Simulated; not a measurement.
# Li15Pd4: the cost of one run

Program: an electronic-structure code. Level of theory: DFT PBE, scalar-relativistic, plane waves, PAW. These are calculated values, not measurements.

### 1 The structure to begin with

It takes space group I-43d (No. 220, cubic). Conventional cell: a = 10.559 Å, b = 10.559 Å, c = 10.559 Å, α = 90.00°, β = 90.00°, γ = 90.00°. Li (site symmetry -4) has 8 Li at 2.73 to 2.76 Å and 4 Pd at 2.85 Å as nearest neighbours. Li (site symmetry 1) has 3 Pd at 2.60 to 2.80 Å and 7 Li at 2.69 to 2.90 Å as nearest neighbours. Pd (site symmetry 3) is surrounded by 12 Li at 2.60 to 2.85 Å.

Structure file:

```
CELL_PARAMETERS angstrom
-5.27932 5.27932 5.27932
5.27932 -5.27932 5.27932
5.27932 5.27932 -5.27932
ATOMIC_POSITIONS crystal
Li 0.75000 0.37500 0.62500
Li 0.25000 0.12500 0.87500
Li 0.37500 0.62500 0.75000
Li 0.12500 0.87500 0.25000
Li 0.87500 0.25000 0.12500
Li 0.62500 0.75000 0.37500
Li 0.61591 0.34072 0.03581
Li 0.88409 0.91990 0.72481
Li 0.69509 0.15928 0.77519
Li 0.80491 0.58010 0.46419
Li 0.38409 0.22481 0.41990
Li 0.11591 0.53581 0.84072
Li 0.30491 0.96419 0.08010
Li 0.19509 0.27519 0.65928
Li 0.91990 0.72481 0.88409
Li 0.34072 0.03581 0.61591
Li 0.58010 0.46419 0.80491
Li 0.15928 0.77519 0.69509
Li 0.53581 0.84072 0.11591
Li 0.22481 0.41990 0.38409
Li 0.27519 0.65928 0.19509
Li 0.96419 0.08010 0.30491
Li 0.46419 0.80491 0.58010
Li 0.77519 0.69509 0.15928
Li 0.72481 0.88409 0.91990
Li 0.03581 0.61591 0.34072
Li 0.08010 0.30491 0.96419
Li 0.65928 0.19509 0.27519
Li 0.41990 0.38409 0.22481
Li 0.84072 0.11591 0.53581
Pd 0.91161 0.50000 0.00000
Pd 0.58839 0.58839 0.58839
Pd 0.50000 0.00000 0.91161
Pd 0.00000 0.91161 0.50000
Pd 0.08839 0.08839 0.08839
Pd 0.41161 0.50000 0.00000
Pd 0.50000 0.00000 0.41161
Pd 0.00000 0.41161 0.50000
```

(A quick probe on a coarse mesh, which set the mesh and smearing, is not shown.)

### 3 The relaxation

File input.yaml:

```yaml
crystal:
  lattice:
    - [-5.2793235167, 5.2793235167, 5.2793235167]
    - [5.2793235167, -5.2793235167, 5.2793235167]
    - [5.2793235167, 5.2793235167, -5.2793235167]
  atoms:
    - { symbol: Li, position: [0.75, 0.375, 0.625] }
    - { symbol: Li, position: [0.25, 0.125, 0.875] }
    - { symbol: Li, position: [0.375, 0.625, 0.75] }
    - { symbol: Li, position: [0.125, 0.875, 0.25] }
    - { symbol: Li, position: [0.875, 0.25, 0.125] }
    - { symbol: Li, position: [0.625, 0.75, 0.375] }
    - { symbol: Li, position: [0.61591006, 0.3407184, 0.03580832] }
    - { symbol: Li, position: [0.88408994, 0.91989826, 0.72480834] }
    - { symbol: Li, position: [0.69508992, 0.1592816, 0.77519166] }
    - { symbol: Li, position: [0.80491008, 0.58010174, 0.46419168] }
    - { symbol: Li, position: [0.38408994, 0.22480834, 0.41989826] }
    - { symbol: Li, position: [0.11591006, 0.53580832, 0.8407184] }
    - { symbol: Li, position: [0.30491008, 0.96419168, 0.08010174] }
    - { symbol: Li, position: [0.19508992, 0.27519166, 0.6592816] }
    - { symbol: Li, position: [0.91989826, 0.72480834, 0.88408994] }
    - { symbol: Li, position: [0.3407184, 0.03580832, 0.61591006] }
    - { symbol: Li, position: [0.58010174, 0.46419168, 0.80491008] }
    - { symbol: Li, position: [0.1592816, 0.77519166, 0.69508992] }
    - { symbol: Li, position: [0.53580832, 0.8407184, 0.11591006] }
    - { symbol: Li, position: [0.22480834, 0.41989826, 0.38408994] }
    - { symbol: Li, position: [0.27519166, 0.6592816, 0.19508992] }
    - { symbol: Li, position: [0.96419168, 0.08010174, 0.30491008] }
    - { symbol: Li, position: [0.46419168, 0.80491008, 0.58010174] }
    - { symbol: Li, position: [0.77519166, 0.69508992, 0.1592816] }
    - { symbol: Li, position: [0.72480834, 0.88408994, 0.91989826] }
    - { symbol: Li, position: [0.03580832, 0.61591006, 0.3407184] }
    - { symbol: Li, position: [0.08010174, 0.30491008, 0.96419168] }
    - { symbol: Li, position: [0.6592816, 0.19508992, 0.27519166] }
    - { symbol: Li, position: [0.41989826, 0.38408994, 0.22480834] }
    - { symbol: Li, position: [0.8407184, 0.11591006, 0.53580832] }
    - { symbol: Pd, position: [0.91160602, 0.5, 0.0] }
    - { symbol: Pd, position: [0.58839398, 0.58839398, 0.58839398] }
    - { symbol: Pd, position: [0.5, 0.0, 0.91160602] }
    - { symbol: Pd, position: [0.0, 0.91160602, 0.5] }
    - { symbol: Pd, position: [0.08839398, 0.08839398, 0.08839398] }
    - { symbol: Pd, position: [0.41160602, 0.5, 0.0] }
    - { symbol: Pd, position: [0.5, 0.0, 0.41160602] }
    - { symbol: Pd, position: [0.0, 0.41160602, 0.5] }
basis:
  ecutwfc: 420
kpoints:
  mp_grid: { grid: [6, 6, 6] }
hamiltonian:
  xc: pbe
scf:
  occupations: { method: gaussian, width: 0.1 }
output:
  forces: true
  stress: true
  eigenvalues: true
relax:
  adjacent_minimum: "off"
  f_tol: 0.01
  max_steps: 80
  cell: { stress_tol: 0.05 }
```

The run is started by

```console
$ dft run input.yaml --threads 4 --pin off --max-ram 10240MiB --backend cpu --events-out ev --progress --plain --runs-dir out
```

What time and memory should one allow on 4 threads of Arm Neoverse V2, shared host?

About 3.3 min, with a peak of 2.6 GiB.
